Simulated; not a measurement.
# Spin polarisation of the 5f shell in Es

Aim: the energy gained and the exchange splitting as electrons of the 5f shell of Es are turned from spin down to spin up.

Method: scalar-relativistic Kohn-Sham, r2SCAN, spin-polarised, spherical densities, finite nucleus. Code: a radial shooting solver on a logarithmic mesh, Libxc functionals.

### 1 Starting point

* element: einsteinium (Z = 99)
* charge: 0
* electrons: 99
* configuration: [Rn] 5f(up 5.5, down 5.5) 7s2
* nuclear rms radius: 5.8505 fm

In the logs a row gives level, spin channel, occupation and eigenvalue; Etot, Ekin, Encl (electron-nucleus), Eh (Hartree) and Exc are energies, all in hartree; err is the last residual, it the number of iterations.

A shell typed twice in an input gives spin up, then spin down.

### 2 No moment

Settings of this run:

```text
Z 99
configuration [Rn] 5f5.5 5f5.5 7s2
relativity scalar-relativistic
functional r2scan,r2scan
spin polarised
nucleus finite rms 5.8505 fm
c 137.035999084
```

Output:

```text
1s      1   1.0000       -5113.16354522
2s      1   1.0000        -985.42812227
2p      1   3.0000        -795.69005537
3s      1   1.0000        -255.11432771
3p      1   3.0000        -203.17532091
3d      1   5.0000        -162.97997681
4s      1   1.0000         -67.99778473
4p      1   3.0000         -51.03696850
4d      1   5.0000         -35.64531793
4f      1   7.0000         -20.00488919
5s      1   1.0000         -15.57109425
5p      1   3.0000         -10.18322023
5d      1   5.0000          -4.93237237
5f      1   5.5000          -0.17046423
6s      1   1.0000          -2.18117528
6p      1   3.0000          -0.93591170
7s      1   1.0000          -0.15031307
1s      2   1.0000       -5113.16354522
2s      2   1.0000        -985.42812227
2p      2   3.0000        -795.69005537
3s      2   1.0000        -255.11432771
3p      2   3.0000        -203.17532091
3d      2   5.0000        -162.97997681
4s      2   1.0000         -67.99778473
4p      2   3.0000         -51.03696850
4d      2   5.0000         -35.64531793
4f      2   7.0000         -20.00488919
5s      2   1.0000         -15.57109425
5p      2   3.0000         -10.18322023
5d      2   5.0000          -4.93237237
5f      2   5.5000          -0.17046423
6s      2   1.0000          -2.18117528
6p      2   3.0000          -0.93591170
7s      2   1.0000          -0.15031307
Etot -33798.53583686902
Ekin 41075.74565660827
Encl -86786.40572453306
Eh 12452.332524322977
Exc -540.2082932672032
err 2.5377398219572556e-07
it 13
```

7s is the highest filled level (-4.090 eV).

Radial moments (bohr):

| level | occupation | energy (eV) | <r> | outermost maximum (interpolated) | 90 % within | nodes |
| --- | --- | --- | --- | --- | --- | --- |
| 4f | 14 | -544.36 | 0.3101 | 0.254 | 0.476 | 0 |
| 5s | 2 | -423.71 | 0.5799 | 0.554 | 0.816 | 4 |
| 5p | 6 | -277.10 | 0.6560 | 0.619 | 0.931 | 3 |
| 5d | 10 | -134.22 | 0.7585 | 0.690 | 1.10 | 2 |
| 6s | 2 | -59.353 | 1.283 | 1.17 | 1.83 | 5 |
| 6p | 6 | -25.467 | 1.631 | 1.42 | 2.37 | 4 |
| 5f | 11 | -4.639 | 1.156 | 0.845 | 1.88 | 1 |
| 7s | 2 | -4.090 | 3.953 | 3.32 | 5.86 | 6 |

Radial density 4πr²ρ:

| r (bohr) | 4πr²ρ (e/bohr) |
| --- | --- |
| 0.000597 | 17.24 |
| 0.000972 | 31.69 |
| 0.00157 | 54.77 |
| 0.00254 | 87.56 |
| 0.00414 | 124.5 |
| 0.00668 | 146.2 |
| 0.0108 | 137.3 |
| 0.0176 | 130.1 |
| 0.0284 | 178.7 |
| 0.0463 | 188.5 |
| 0.0749 | 161.7 |
| 0.121 | 187.3 |
| 0.197 | 125.1 |
| 0.318 | 122.3 |
| 0.515 | 50.58 |
| 0.838 | 35.32 |
| 1.35 | 14.52 |
| 2.21 | 3.473 |
| 3.57 | 0.8092 |
| 5.76 | 0.1964 |

### 3 moment 0.75 in 5f

Settings of this run:

```text
Z 99
configuration [Rn] 5f5.875 5f5.125 7s2
relativity scalar-relativistic
functional r2scan,r2scan
spin polarised
nucleus finite rms 5.8505 fm
c 137.035999084
```

Output:

```text
1s      1   1.0000       -5113.16324533
2s      1   1.0000        -985.42781244
2p      1   3.0000        -795.68977327
3s      1   1.0000        -255.11671999
3p      1   3.0000        -203.17789381
3d      1   5.0000        -162.98187051
4s      1   1.0000         -67.99869665
4p      1   3.0000         -51.03737794
4d      1   5.0000         -35.64595240
4f      1   7.0000         -20.00675981
5s      1   1.0000         -15.57801730
5p      1   3.0000         -10.19292664
5d      1   5.0000          -4.94389806
5f      1   5.8750          -0.18079434
6s      1   1.0000          -2.18986545
6p      1   3.0000          -0.94134482
7s      1   1.0000          -0.15090746
1s      2   1.0000       -5113.16325691
2s      2   1.0000        -985.42781412
2p      2   3.0000        -795.68972050
3s      2   1.0000        -255.11129023
3p      2   3.0000        -203.17210359
3d      2   5.0000        -162.97743784
4s      2   1.0000         -67.99625620
4p      2   3.0000         -51.03594912
4d      2   5.0000         -35.64407451
4f      2   7.0000         -20.00240143
5s      2   1.0000         -15.56354620
5p      2   3.0000         -10.17288186
5d      2   5.0000          -4.92023303
5f      2   5.1250          -0.15969780
6s      2   1.0000          -2.17212156
6p      2   3.0000          -0.93029170
7s      2   1.0000          -0.14971262
Etot -33798.53979336689
Ekin 41075.74957938125
Encl -86786.43447146946
Eh 12452.358117047705
Exc -540.2130183263769
err 3.202711786837958e-06
it 13
```

E − E(step 2, no moment) = -0.108 eV. Highest occupied level: 7s down at -4.074 eV.

### 4 moment 1.5 in 5f

Settings of this run:

```text
Z 99
configuration [Rn] 5f6.25 5f4.75 7s2
relativity scalar-relativistic
functional r2scan,r2scan
spin polarised
nucleus finite rms 5.8505 fm
c 137.035999084
```

Output:

```text
1s      1   1.0000       -5113.16235503
2s      1   1.0000        -985.42688261
2p      1   3.0000        -795.68887221
3s      1   1.0000        -255.11846275
3p      1   3.0000        -203.17981779
3d      1   5.0000        -162.98311508
4s      1   1.0000         -67.99898930
4p      1   3.0000         -51.03717563
4d      1   5.0000         -35.64597622
4f      1   7.0000         -20.00801032
5s      1   1.0000         -15.58430649
5p      1   3.0000         -10.20198857
5d      1   5.0000          -4.95480052
5f      1   6.2500          -0.19068832
6s      1   1.0000          -2.19820210
6p      1   3.0000          -0.94659723
7s      1   1.0000          -0.15149894
1s      2   1.0000       -5113.16237788
2s      2   1.0000        -985.42688625
2p      2   3.0000        -795.68876686
3s      2   1.0000        -255.10760796
3p      2   3.0000        -203.16824239
3d      2   5.0000        -162.97425373
4s      2   1.0000         -67.99410950
4p      2   3.0000         -51.03431734
4d      2   5.0000         -35.64221970
4f      2   7.0000         -19.99929531
5s      2   1.0000         -15.55537945
5p      2   3.0000         -10.16192170
5d      2   5.0000          -4.90748649
5f      2   4.7500          -0.14849061
6s      2   1.0000          -2.16269040
6p      2   3.0000          -0.92447581
7s      2   1.0000          -0.14910204
Etot -33798.55166365729
Ekin 41075.761321175385
Encl -86786.52076548437
Eh 12452.434973998346
Exc -540.2271933466478
err 9.520892346901839e-06
it 13
```

E − E(step 2, no moment) = -0.431 eV. Highest occupied level: 5f down at -4.041 eV.

### 5 moment 2.25 in 5f

Settings of this run:

```text
Z 99
configuration [Rn] 5f6.625 5f4.375 7s2
relativity scalar-relativistic
functional r2scan,r2scan
spin polarised
nucleus finite rms 5.8505 fm
c 137.035999084
```

Output:

```text
1s      1   1.0000       -5113.16085862
2s      1   1.0000        -985.42531524
2p      1   3.0000        -795.68733471
3s      1   1.0000        -255.11953613
3p      1   3.0000        -203.18107286
3d      1   5.0000        -162.98369091
4s      1   1.0000         -67.99864449
4p      1   3.0000         -51.03634419
4d      1   5.0000         -35.64537197
4f      1   7.0000         -20.00862219
5s      1   1.0000         -15.58993847
5p      1   3.0000         -10.21037941
5d      1   5.0000          -4.96505564
5f      1   6.6250          -0.20013185
6s      1   1.0000          -2.20618115
6p      1   3.0000          -0.95166284
7s      1   1.0000          -0.15208475
1s      2   1.0000       -5113.16089220
2s      2   1.0000        -985.42532135
2p      2   3.0000        -795.68717720
3s      2   1.0000        -255.10326610
3p      2   3.0000        -203.16372273
3d      2   5.0000        -162.97040909
4s      2   1.0000         -67.99132773
4p      2   3.0000         -51.03205519
4d      2   5.0000         -35.63973543
4f      2   7.0000         -19.99555432
5s      2   1.0000         -15.54658658
5p      2   3.0000         -10.15033670
5d      2   5.0000          -4.89412575
5f      2   4.3750          -0.13682460
6s      2   1.0000          -2.15285549
6p      2   3.0000          -0.91844241
7s      2   1.0000          -0.14847052
Etot -33798.57145036896
Ekin 41075.780603668274
Encl -86786.66443395107
Eh 12452.563191324281
Exc -540.2508114104463
err 8.647888952476573e-06
it 22
```

Energy against step 2 (no moment): -0.969 eV. 5f down is the highest filled level (-3.723 eV).

### 6 moment 3 in 5f

Settings of this run:

```text
Z 99
configuration [Rn] 5f7 5f4 7s2
relativity scalar-relativistic
functional r2scan,r2scan
spin polarised
nucleus finite rms 5.8505 fm
c 137.035999084
```

Output:

```text
1s      1   1.0000       -5113.15876315
2s      1   1.0000        -985.42311940
2p      1   3.0000        -795.68516974
3s      1   1.0000        -255.11994805
3p      1   3.0000        -203.18166676
3d      1   5.0000        -162.98360638
4s      1   1.0000         -67.99767183
4p      1   3.0000         -51.03489396
4d      1   5.0000         -35.64415001
4f      1   7.0000         -20.00860466
5s      1   1.0000         -15.59491797
5p      1   3.0000         -10.21810042
5d      1   5.0000          -4.97466553
5f      1   7.0000          -0.20913325
6s      1   1.0000          -2.21382019
6p      1   3.0000          -0.95655750
7s      1   1.0000          -0.15267279
1s      2   1.0000       -5113.15880666
2s      2   1.0000        -985.42312884
2p      2   3.0000        -795.68496072
3s      2   1.0000        -255.09827713
3p      2   3.0000        -203.15855716
3d      2   5.0000        -162.96591616
4s      2   1.0000         -67.98792161
4p      2   3.0000         -51.02917247
4d      2   5.0000         -35.63663144
4f      2   7.0000         -19.99118942
5s      2   1.0000         -15.53718679
5p      2   3.0000         -10.13814920
5d      2   5.0000          -4.88016709
5f      2   4.0000          -0.12470284
6s      2   1.0000          -2.14261192
6p      2   3.0000          -0.91219343
7s      2   1.0000          -0.14782310
Etot -33798.599157368975
Ekin 41075.80774859844
Encl -86786.8668130915
Eh 12452.743795807597
Exc -540.2838886835088
err 6.107144362848445e-06
it 24
```

E − E(step 2, no moment) = -1.723 eV. Highest occupied level: 5f down at -3.393 eV.

### 7 What came out

| moment (μB) | E − E(0) (eV) | ε(5f up) (eV) | ε(5f down) (eV) | splitting (eV) |
| --- | --- | --- | --- | --- |
| 0 | 0.000 | -4.639 | -4.639 | 0.000 |
| 0.75 | -0.108 | -4.920 | -4.346 | 0.574 |
| 1.5 | -0.431 | -5.189 | -4.041 | 1.148 |
| 2.25 | -0.969 | -5.446 | -3.723 | 1.723 |
| 3 | -1.723 | -5.691 | -3.393 | 2.297 |

What this shows: At a moment of 3 μB the energy has fallen by 1.72 eV and the 5f levels split by 2.30 eV, 0.766 eV per μB. The Stoner form E = −I m²/4 would give I = 0.766 eV. The energy falls at every step.

Run times: 5 timed runs behind this took 0.27 to 0.56 s of wall time each (median 0.29 s), on one thread (processor not recorded).
